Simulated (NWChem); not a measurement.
|  | SMILES | formula | geometry optimised at |
|---|---|---|---|
| A | C(=C)CN | C3H7N | PBE0/def2-SVP |
| B | [OH][Ti]([F])([F])[F] | TiHOF3 | PBE0/def2-SVP |
| C | [OH][Zr]([F])([F])[F] | ZrHOF3 | PBE0/def2-SVP |
| D | BCC=C | C3H7B | PBE0/def2-SVP |

**Question.** Rank by vertical ionisation energy (ΔSCF), lowest first, as NWChem gives it at PBE/def2-SVP; def2 core potentials past Kr. Flexible species stand in one conformer each, which need not be the lowest.

**Answer.** A (8.74 eV), D (9.33 eV), C (12.06 eV), B (12.37 eV)
